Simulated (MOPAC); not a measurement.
# C3H9BO3 (trimethyl borate) at PM7

We compute a geometry optimisation of C3H9BO3 (trimethyl borate). 

The results are computed with MOPAC 23.2.5.

2 further runs of the same task are left out: 2 set aside as unsound or not needed.

## Step 1: The structure to begin with

C3H9BO3: 16 atoms, total charge 0, spin state singlet. As SMILES, `COB(OC)OC`. All atoms were displaced at random from a relaxed shape. The run starts from this shape.

Bond lengths: C1–O2 1.411 Å, O2–B3 1.362 Å, B3–O4 1.346 Å, O4–C5 1.425 Å, B3–O6 1.400 Å, O6–C7 1.403 Å, C1–H8 1.062 Å, C1–H9 1.106 Å, C1–H10 1.112 Å, C5–H11 1.102 Å, C5–H12 1.085 Å, C5–H13 1.082 Å, C7–H14 1.109 Å, C7–H15 1.075 Å, C7–H16 1.095 Å. Some angles: C1–O2–B3 121.0°, O2–B3–O4 121.6°, O2–B3–O6 118.4°, O4–B3–O6 119.9°, B3–O4–C5 123.0°, B3–O6–C7 120.5°, O2–C1–H8 110.4°, O2–C1–H9 110.7°, O2–C1–H10 107.3°, O4–C5–H11 108.9°.

## Step 2: A structure relaxation at PM7

Input file job.mop:

```
BONDS DISP GRADIENTS CYCLES=300 GNORM=0.05 EF PM7 THREADS=1 AUX(PRECISION=6)
C3H9BO3
COB(OC)OC
C 1.330118 1 -1.989588 1 -0.373670 1
O 0.640597 1 -1.098261 1 0.476043 1
B -0.001182 1 -0.006061 1 -0.024416 1
O 0.063246 1 0.314074 1 -1.329912 1
C -0.577438 1 1.461445 1 -1.880287 1
O -0.714635 1 0.811687 1 0.860126 1
C -0.741326 1 0.523498 1 2.233015 1
H 0.727071 1 -2.837514 1 -0.588460 1
H 1.612973 1 -1.489661 1 -1.318786 1
H 2.258344 1 -2.298714 1 0.155080 1
H -1.573882 1 1.170103 1 -2.251183 1
H 0.043219 1 1.839313 1 -2.686366 1
H -0.730714 1 2.215951 1 -1.120057 1
H -1.571446 1 1.126239 1 2.655107 1
H 0.185253 1 0.795492 1 2.704470 1
H -0.946986 1 -0.535743 1 2.418857 1
```

Run with:

```
$ mopac job.mop
```

job.out:

```text
MOPAC v23.2.5
PM7 CALCULATION RESULTS

 *  PM7        - The PM7 Hamiltonian to be used
 *  EF         - USE EF ROUTINE FOR MINIMUM SEARCH
 *  THREADS=1  - MULTI-THREADING NOT USED
 *  CYCLES=    - DO A MAXIMUM OF 300 STEPS
 *  GNORM      - EXIT WHEN GRADIENT NORM DROPS BELOW 0.050
 *  AUX        - OUTPUT AUXILIARY INFORMATION
 *  GRADIENTS  - ALL GRADIENTS TO BE PRINTED
 *  DISP       - PRINT DISPERSION AND HYDROGEN BOND ENERGIES
 *  BONDS      - FINAL BOND-ORDER MATRIX TO BE PRINTED
BONDS DISP GRADIENTS CYCLES=300 GNORM=0.05 EF PM7 THREADS=1 AUX(PRECISION=6)
 C3H9BO3
 COB(OC)OC
   ATOM   CHEMICAL          X               Y               Z
  NUMBER   SYMBOL      (ANGSTROMS)     (ANGSTROMS)     (ANGSTROMS)

     1       C          1.33011800  *  -1.98958800  *  -0.37367000  *
     2       O          0.64059700  *  -1.09826100  *   0.47604300  *
     3       B         -0.00118200  *  -0.00606100  *  -0.02441600  *
     4       O          0.06324600  *   0.31407400  *  -1.32991200  *
     5       C         -0.57743800  *   1.46144500  *  -1.88028700  *
     6       O         -0.71463500  *   0.81168700  *   0.86012600  *
     7       C         -0.74132600  *   0.52349800  *   2.23301500  *
     8       H          0.72707100  *  -2.83751400  *  -0.58846000  *
     9       H          1.61297300  *  -1.48966100  *  -1.31878600  *
    10       H          2.25834400  *  -2.29871400  *   0.15508000  *
    11       H         -1.57388200  *   1.17010300  *  -2.25118300  *
    12       H          0.04321900  *   1.83931300  *  -2.68636600  *
    13       H         -0.73071400  *   2.21595100  *  -1.12005700  *
    14       H         -1.57144600  *   1.12623900  *   2.65510700  *
    15       H          0.18525300  *   0.79549200  *   2.70447000  *
    16       H         -0.94698600  *  -0.53574300  *   2.41885700  *

          CARTESIAN COORDINATES

    NO.       ATOM           X           Y           Z

     1         C          1.3301     -1.9896     -0.3737
     2         O          0.6406     -1.0983      0.4760
     3         B         -0.0012     -0.0061     -0.0244
     4         O          0.0632      0.3141     -1.3299
     5         C         -0.5774      1.4614     -1.8803
     6         O         -0.7146      0.8117      0.8601
     7         C         -0.7413      0.5235      2.2330
     8         H          0.7271     -2.8375     -0.5885
     9         H          1.6130     -1.4897     -1.3188
    10         H          2.2583     -2.2987      0.1551
    11         H         -1.5739      1.1701     -2.2512
    12         H          0.0432      1.8393     -2.6864
    13         H         -0.7307      2.2160     -1.1201
    14         H         -1.5714      1.1262      2.6551
    15         H          0.1853      0.7955      2.7045
    16         H         -0.9470     -0.5357      2.4189

           Empirical Formula: C3 H9 O3 B  =    16 atoms

      MOLECULAR POINT GROUP   :   C1

      RHF CALCULATION, NO. OF DOUBLY OCCUPIED LEVELS = 21

          Geometry optimization using EF

          DIAGONAL MATRIX USED AS START HESSIAN

 CYCLE:     1 TIME:   0.012 TIME LEFT:  2.00D  GRAD.:   105.586 HEAT: -204.8628
 CYCLE:     2 TIME:   0.008 TIME LEFT:  2.00D  GRAD.:    70.643 HEAT: -207.7650
 CYCLE:     3 TIME:   0.008 TIME LEFT:  2.00D  GRAD.:    22.523 HEAT: -209.0619
 CYCLE:     4 TIME:   0.008 TIME LEFT:  2.00D  GRAD.:    16.398 HEAT: -209.2360
 CYCLE:     5 TIME:   0.008 TIME LEFT:  2.00D  GRAD.:    14.929 HEAT: -209.3047
 CYCLE:     6 TIME:   0.008 TIME LEFT:  2.00D  GRAD.:     9.439 HEAT: -209.3803
 CYCLE:     7 TIME:   0.008 TIME LEFT:  2.00D  GRAD.:     7.330 HEAT: -209.4025
 CYCLE:     8 TIME:   0.004 TIME LEFT:  2.00D  GRAD.:     6.865 HEAT: -209.4167
 CYCLE:     9 TIME:   0.004 TIME LEFT:  2.00D  GRAD.:     4.769 HEAT: -209.4369
 CYCLE:    10 TIME:   0.008 TIME LEFT:  2.00D  GRAD.:     6.724 HEAT: -209.4411
[... 98 lines of further cycles ...]
 CYCLE:   109 TIME:   0.004 TIME LEFT:  2.00D  GRAD.:     0.161 HEAT: -210.1474
 CYCLE:   110 TIME:   0.004 TIME LEFT:  2.00D  GRAD.:     0.210 HEAT: -210.1473
 CYCLE:   111 TIME:   0.004 TIME LEFT:  2.00D  GRAD.:     0.129 HEAT: -210.1475
 CYCLE:   112 TIME:   0.008 TIME LEFT:  2.00D  GRAD.:     0.070 HEAT: -210.1474
 CYCLE:   113 TIME:   0.004 TIME LEFT:  2.00D  GRAD.:     0.076 HEAT: -210.1474
 CYCLE:   114 TIME:   0.004 TIME LEFT:  2.00D  GRAD.:     0.064 HEAT: -210.1474
 CYCLE:   115 TIME:   0.008 TIME LEFT:  2.00D  GRAD.:     0.416 HEAT: -210.1470
 CYCLE:   116 TIME:   0.004 TIME LEFT:  2.00D  GRAD.:     0.058 HEAT: -210.1475
 CYCLE:   117 TIME:   0.004 TIME LEFT:  2.00D  GRAD.:     0.240 HEAT: -210.1470
 CYCLE:   118 TIME:   0.008 TIME LEFT:  2.00D  GRAD.:     0.045 HEAT: -210.1474

     GRADIENT =  0.04468 IS LESS THAN CUTOFF =  0.05000

 -------------------------------------------------------------------------------
 BONDS DISP GRADIENTS CYCLES=300 GNORM=0.05 EF PM7 THREADS=1 AUX(PRECISION=6)
 C3H9BO3
 COB(OC)OC

     GEOMETRY OPTIMISED USING EIGENVECTOR FOLLOWING (EF).
     SCF FIELD WAS ACHIEVED

                              PM7 CALCULATION

          FINAL HEAT OF FORMATION =       -210.14738 KCAL/MOL =    -879.25663 KJ/MOL

          TOTAL ENERGY            =     -33105.35447 KCAL/MOL = ELECTRONIC ENERGY + CORE-CORE REPULSION
          ENERGY OF ATOMS         =      32896.64354 KCAL/MOL
                              SUM =       -208.71093 KCAL/MOL
          DISPERSION ENERGY       =         -1.43645 KCAL/MOL
                              SUM =       -210.14738 KCAL/MOL = FINAL HEAT OF FORMATION

          TOTAL ENERGY            =      -1435.58404 EV
          ELECTRONIC ENERGY       =      -5618.02777 EV
          CORE-CORE REPULSION     =       4182.44372 EV
          COSMO AREA              =        147.92 SQUARE ANGSTROMS
          COSMO VOLUME            =        134.44 CUBIC ANGSTROMS

          GRADIENT NORM           =          0.04468          =       0.01117 PER ATOM
          IONIZATION POTENTIAL    =         10.283533 EV
          HOMO LUMO ENERGIES (EV) =        -10.284  0.491
          NO. OF FILLED LEVELS    =         21
          MOLECULAR WEIGHT        =        103.9123         POINT GROUP:  C3h

          MOLECULAR DIMENSIONS (Angstroms)

            Atom       Atom       Distance
            H    14    H     9     5.67626
            H    12    H    10     5.50523
            H    15    H     8     2.51301

          SCF CALCULATIONS        =        131

          WALL-CLOCK TIME         =      0.699 SECONDS
          COMPUTATION TIME        =      0.538 SECONDS

       FINAL  POINT  AND  DERIVATIVES

   PARAMETER     ATOM    TYPE            VALUE        GRADIENT
      1          1  C    CARTESIAN X     1.404703     -0.006931  KCAL/ANGSTROM
      2          1  C    CARTESIAN Y    -1.904907     -0.012065  KCAL/ANGSTROM
      3          1  C    CARTESIAN Z    -0.381933     -0.001093  KCAL/ANGSTROM
      4          2  O    CARTESIAN X     0.677764     -0.006955  KCAL/ANGSTROM
      5          2  O    CARTESIAN Y    -1.113225     -0.009456  KCAL/ANGSTROM
      6          2  O    CARTESIAN Z     0.526602     -0.001466  KCAL/ANGSTROM
      7          3  B    CARTESIAN X     0.000538      0.008274  KCAL/ANGSTROM
      8          3  B    CARTESIAN Y     0.002180      0.004084  KCAL/ANGSTROM
      9          3  B    CARTESIAN Z    -0.004528     -0.002269  KCAL/ANGSTROM
     10          4  O    CARTESIAN X     0.073307     -0.002922  KCAL/ANGSTROM
     11          4  O    CARTESIAN Y     0.279466      0.002892  KCAL/ANGSTROM
     12          4  O    CARTESIAN Z    -1.383927      0.001894  KCAL/ANGSTROM
     13          5  C    CARTESIAN X    -0.630971     -0.002036  KCAL/ANGSTROM
     14          5  C    CARTESIAN Y     1.408816      0.012739  KCAL/ANGSTROM
     15          5  C    CARTESIAN Z    -1.841213     -0.000772  KCAL/ANGSTROM
     16          6  O    CARTESIAN X    -0.750105     -0.000722  KCAL/ANGSTROM
     17          6  O    CARTESIAN Y     0.840036      0.000886  KCAL/ANGSTROM
     18          6  O    CARTESIAN Z     0.843751      0.002767  KCAL/ANGSTROM
     19          7  C    CARTESIAN X    -0.774924      0.001957  KCAL/ANGSTROM
     20          7  C    CARTESIAN Y     0.500489      0.004183  KCAL/ANGSTROM
     21          7  C    CARTESIAN Z     2.209279      0.003507  KCAL/ANGSTROM
     22          8  H    CARTESIAN X     0.744258     -0.004928  KCAL/ANGSTROM
     23          8  H    CARTESIAN Y    -2.336321      0.000547  KCAL/ANGSTROM
     24          8  H    CARTESIAN Z    -1.144707      0.002182  KCAL/ANGSTROM
     25          9  H    CARTESIAN X     2.203057     -0.001011  KCAL/ANGSTROM
     26          9  H    CARTESIAN Y    -1.323022     -0.008195  KCAL/ANGSTROM
     27          9  H    CARTESIAN Z    -0.859668      0.002989  KCAL/ANGSTROM
     28         10  H    CARTESIAN X     1.833761     -0.001571  KCAL/ANGSTROM
     29         10  H    CARTESIAN Y    -2.699392     -0.002243  KCAL/ANGSTROM
     30         10  H    CARTESIAN Z     0.245458     -0.005405  KCAL/ANGSTROM
     31         11  H    CARTESIAN X    -1.707415      0.017494  KCAL/ANGSTROM
     32         11  H    CARTESIAN Y     1.302604      0.006626  KCAL/ANGSTROM
     33         11  H    CARTESIAN Z    -1.656516     -0.004660  KCAL/ANGSTROM
     34         12  H    CARTESIAN X    -0.428501      0.000945  KCAL/ANGSTROM
     35         12  H    CARTESIAN Y     1.425828      0.006173  KCAL/ANGSTROM
     36         12  H    CARTESIAN Z    -2.921767      0.013427  KCAL/ANGSTROM
     37         13  H    CARTESIAN X    -0.255796     -0.014719  KCAL/ANGSTROM
     38         13  H    CARTESIAN Y     2.325295     -0.011651  KCAL/ANGSTROM
     39         13  H    CARTESIAN Z    -1.368410     -0.002862  KCAL/ANGSTROM
     40         14  H    CARTESIAN X    -1.415361      0.007945  KCAL/ANGSTROM
     41         14  H    CARTESIAN Y     1.271731     -0.002003  KCAL/ANGSTROM
     42         14  H    CARTESIAN Z     2.660870     -0.003841  KCAL/ANGSTROM
     43         15  H    CARTESIAN X     0.232636     -0.004195  KCAL/ANGSTROM
     44         15  H    CARTESIAN Y     0.539712      0.000785  KCAL/ANGSTROM
     45         15  H    CARTESIAN Z     2.642289     -0.003644  KCAL/ANGSTROM
     46         16  H    CARTESIAN X    -1.211975      0.009376  KCAL/ANGSTROM
     47         16  H    CARTESIAN Y    -0.494615      0.006699  KCAL/ANGSTROM
     48         16  H    CARTESIAN Z     2.360568     -0.000751  KCAL/ANGSTROM

   ATOM   CHEMICAL          X               Y               Z
  NUMBER   SYMBOL      (ANGSTROMS)     (ANGSTROMS)     (ANGSTROMS)

     1       C          1.40470256  *  -1.90490678  *  -0.38193262  *
     2       O          0.67776419  *  -1.11322535  *   0.52660153  *
     3       B          0.00053838  *   0.00217964  *  -0.00452761  *
     4       O          0.07330689  *   0.27946564  *  -1.38392712  *
     5       C         -0.63097110  *   1.40881594  *  -1.84121346  *
     6       O         -0.75010524  *   0.84003553  *   0.84375117  *
     7       C         -0.77492388  *   0.50048939  *   2.20927919  *
     8       H          0.74425833  *  -2.33632053  *  -1.14470659  *
     9       H          2.20305703  *  -1.32302181  *  -0.85966826  *
    10       H          1.83376089  *  -2.69939207  *   0.24545785  *
    11       H         -1.70741537  *   1.30260358  *  -1.65651559  *
    12       H         -0.42850131  *   1.42582820  *  -2.92176697  *
    13       H         -0.25579648  *   2.32529495  *  -1.36840971  *
    14       H         -1.41536133  *   1.27173146  *   2.66086978  *
    15       H          0.23263649  *   0.53971193  *   2.64228869  *
    16       H         -1.21197493  *  -0.49461464  *   2.36056824  *

                             CARTESIAN COORDINATES

   1    C        1.404702564    -1.904906783    -0.381932622
   2    O        0.677764186    -1.113225351     0.526601526
   3    B        0.000538376     0.002179640    -0.004527609
   4    O        0.073306888     0.279465636    -1.383927117
   5    C       -0.630971102     1.408815942    -1.841213456
   6    O       -0.750105236     0.840035533     0.843751167
   7    C       -0.774923885     0.500489387     2.209279192
   8    H        0.744258332    -2.336320531    -1.144706588
   9    H        2.203057032    -1.323021808    -0.859668258
  10    H        1.833760888    -2.699392075     0.245457853
  11    H       -1.707415369     1.302603577    -1.656515591
  12    H       -0.428501315     1.425828201    -2.921766967
  13    H       -0.255796476     2.325294950    -1.368409706
  14    H       -1.415361335     1.271731455     2.660869777
  15    H        0.232636486     0.539711933     2.642288692
  16    H       -1.211974929    -0.494614638     2.360568242

           Empirical Formula: C3 H9 O3 B  =    16 atoms

      MOLECULAR POINT GROUP   :   C3h

                  EIGENVALUES
 -29.30441 -29.30396 -28.89971 -23.87468 -23.87433 -23.62651 -17.66327 -16.58946
 -16.58910 -15.75050 -14.75314 -14.75291 -14.43847 -14.43834 -14.05449 -12.10512
 -11.69994 -11.17345 -11.17308 -10.28376 -10.28353   0.49125   2.20099   2.20123
   2.50183   4.62272   4.62278   5.42458   5.78755   5.78768   5.79103   5.80276
   5.80302   6.01325   6.38102   6.38120   6.45860

              NET ATOMIC CHARGES AND DIPOLE CONTRIBUTIONS

  ATOM NO.   TYPE          CHARGE      No. of ELECS.   s-Pop       p-Pop
    1          C          -0.152117        4.1521     1.07826     3.07386
    2          O          -0.407941        6.4079     1.81976     4.58818
    3          B           0.507468        2.4925     0.65407     1.83846
    4          O          -0.407937        6.4079     1.81976     4.58817
    5          C          -0.152118        4.1521     1.07825     3.07387
    6          O          -0.407911        6.4079     1.81980     4.58811
    7          C          -0.152148        4.1521     1.07825     3.07389
    8          H           0.128061        0.8719     0.87194
    9          H           0.128048        0.8720     0.87195
   10          H           0.134794        0.8652     0.86521
   11          H           0.128000        0.8720     0.87200
   12          H           0.134791        0.8652     0.86521
   13          H           0.128108        0.8719     0.87189
   14          H           0.134792        0.8652     0.86521
   15          H           0.127969        0.8720     0.87203
   16          H           0.128142        0.8719     0.87186
 DIPOLE           X         Y         Z       TOTAL
 POINT-CHG.    -0.004    -0.003    -0.001     0.005
 HYBRID         0.001     0.000     0.000     0.001
 SUM           -0.003    -0.003    -0.001     0.004

          ATOMIC ORBITAL ELECTRON POPULATIONS

     Atom    s        px        py        pz
    1  C   1.07826   1.04303   1.01423   1.01660
    2  O   1.81976   1.62727   1.49036   1.47055
    3  B   0.65407   0.57289   0.61447   0.65109
    4  O   1.81976   1.66483   1.46619   1.45715
    5  C   1.07825   1.06260   0.92545   1.08582
    6  O   1.81980   1.70787   1.61584   1.26440
    7  C   1.07825   1.14018   1.12762   0.80610
    8  H   0.87194
    9  H   0.87195
   10  H   0.86521
   11  H   0.87200
   12  H   0.86521
   13  H   0.87189
   14  H   0.86521
   15  H   0.87203
   16  H   0.87186

          BONDING CONTRIBUTION OF EACH M.O.

  1.2025  1.2025  1.1795  1.6404  1.6404  1.7029  1.6864  1.7548  1.7547  1.4511
  1.5932  1.5932  1.7081  1.7080  1.5915  1.4338  1.5468  1.2886  1.2886  0.7370
  0.7369 -1.7263 -1.7903 -1.7903 -1.8595 -1.8465 -1.8464 -1.8404 -1.9894 -1.9894
 -1.9912 -1.9768 -1.9768 -1.9219 -1.9682 -1.9682 -1.9595

            (VALENCIES)   BOND ORDERS

     1  C     (3.884)     8  H 0.973     9  H 0.973    10  H 0.969     2  O 0.943     6  O 0.012

     2  O     (2.174)     3  B 1.116     1  C 0.943     4  O 0.041     6  O 0.041     5  C 0.012

     3  B     (3.420)     2  O 1.116     4  O 1.116     6  O 1.116    12  H 0.011    14  H 0.011    10  H 0.011

     4  O     (2.174)     3  B 1.116     5  C 0.943     2  O 0.041     6  O 0.041     7  C 0.012

     5  C     (3.884)    11  H 0.973    13  H 0.973    12  H 0.969     4  O 0.943     2  O 0.012

     6  O     (2.174)     3  B 1.116     7  C 0.943     4  O 0.041     2  O 0.041     1  C 0.012

     7  C     (3.884)    15  H 0.973    16  H 0.973    14  H 0.969     6  O 0.943     4  O 0.012

     8  H     (0.984)     1  C 0.973

     9  H     (0.984)     1  C 0.973

    10  H     (0.982)     1  C 0.969     3  B 0.011

    11  H     (0.984)     5  C 0.973

    12  H     (0.982)     5  C 0.969     3  B 0.011

    13  H     (0.984)     5  C 0.973

    14  H     (0.982)     7  C 0.969     3  B 0.011

    15  H     (0.984)     7  C 0.973

    16  H     (0.984)     7  C 0.973

 *                    *
 * JOB ENDED NORMALLY *
 *                    *

 TOTAL JOB TIME:             0.71 SECONDS

 == MOPAC DONE ==
```

It took 0.72 s on 1 thread of Arm Neoverse N1, shared host.

Steps, from the record of the run:

```csv
step,energy from the first frame kept (eV),largest force (eV/Å)
0,0.0000,2.9629
5,-0.1959,0.1778
10,-0.1989,0.1532
15,-0.2006,0.0524
20,-0.2020,0.0460
25,-0.2046,0.0483
30,-0.2067,0.0401
35,-0.2155,0.0864
40,-0.2203,0.0793
45,-0.2257,0.0251
50,-0.2280,0.0180
55,-0.2283,0.0120
60,-0.2287,0.0145
65,-0.2289,0.0088
70,-0.2291,0.0046
75,-0.2291,0.0016
80,-0.2291,0.0038
85,-0.2290,0.0115
90,-0.2291,0.0041
95,-0.2291,0.0185
100,-0.2291,0.0073
105,-0.2291,0.0223
110,-0.2292,0.0026
115,-0.2292,0.0012
117,-0.2292,0.0008
```

After the run. Bond lengths: C1–O2 1.407 Å, O2–B3 1.409 Å, B3–O4 1.409 Å, O4–C5 1.407 Å, B3–O6 1.409 Å, O6–C7 1.407 Å, C1–H8 1.097 Å, C1–H9 1.097 Å, C1–H10 1.100 Å, C5–H11 1.097 Å, C5–H12 1.099 Å, C5–H13 1.097 Å, C7–H14 1.100 Å, C7–H15 1.097 Å, C7–H16 1.097 Å. Some angles: C1–O2–B3 116.8°, O2–B3–O4 120.0°, O2–B3–O6 120.0°, O4–B3–O6 120.0°, B3–O4–C5 116.8°, B3–O6–C7 116.8°, O2–C1–H8 111.0°, O2–C1–H9 111.0°, O2–C1–H10 103.9°, O4–C5–H11 111.0°.

## Step 3: Results

At PM7:

| quantity | value |
| --- | --- |
| total energy at the end | -52.75674 Eh |
| dipole moment | 0.00 D |
| HOMO energy | -10.28 eV |
| LUMO energy | 0.49 eV |
| HOMO–LUMO gap | 10.78 eV |
| dispersion energy | -6.01 kJ/mol |
| heat of formation | -210.1 kcal/mol |

In words: At the final geometry: Bond lengths: C1–O2 1.407 Å, O2–B3 1.409 Å, B3–O4 1.409 Å, O4–C5 1.407 Å, B3–O6 1.409 Å, O6–C7 1.407 Å, C1–H8 1.097 Å, C1–H9 1.097 Å, C1–H10 1.100 Å, C5–H11 1.097 Å, C5–H12 1.099 Å, C5–H13 1.097 Å, C7–H14 1.100 Å, C7–H15 1.097 Å, C7–H16 1.097 Å. Some angles: C1–O2–B3 116.8°, O2–B3–O4 120.0°, O2–B3–O6 120.0°, O4–B3–O6 120.0°, B3–O4–C5 116.8°, B3–O6–C7 116.8°, O2–C1–H8 111.0°, O2–C1–H9 111.0°, O2–C1–H10 103.9°, O4–C5–H11 111.0°. The optimisation took 117 steps and changed the energy by -0.229 eV.
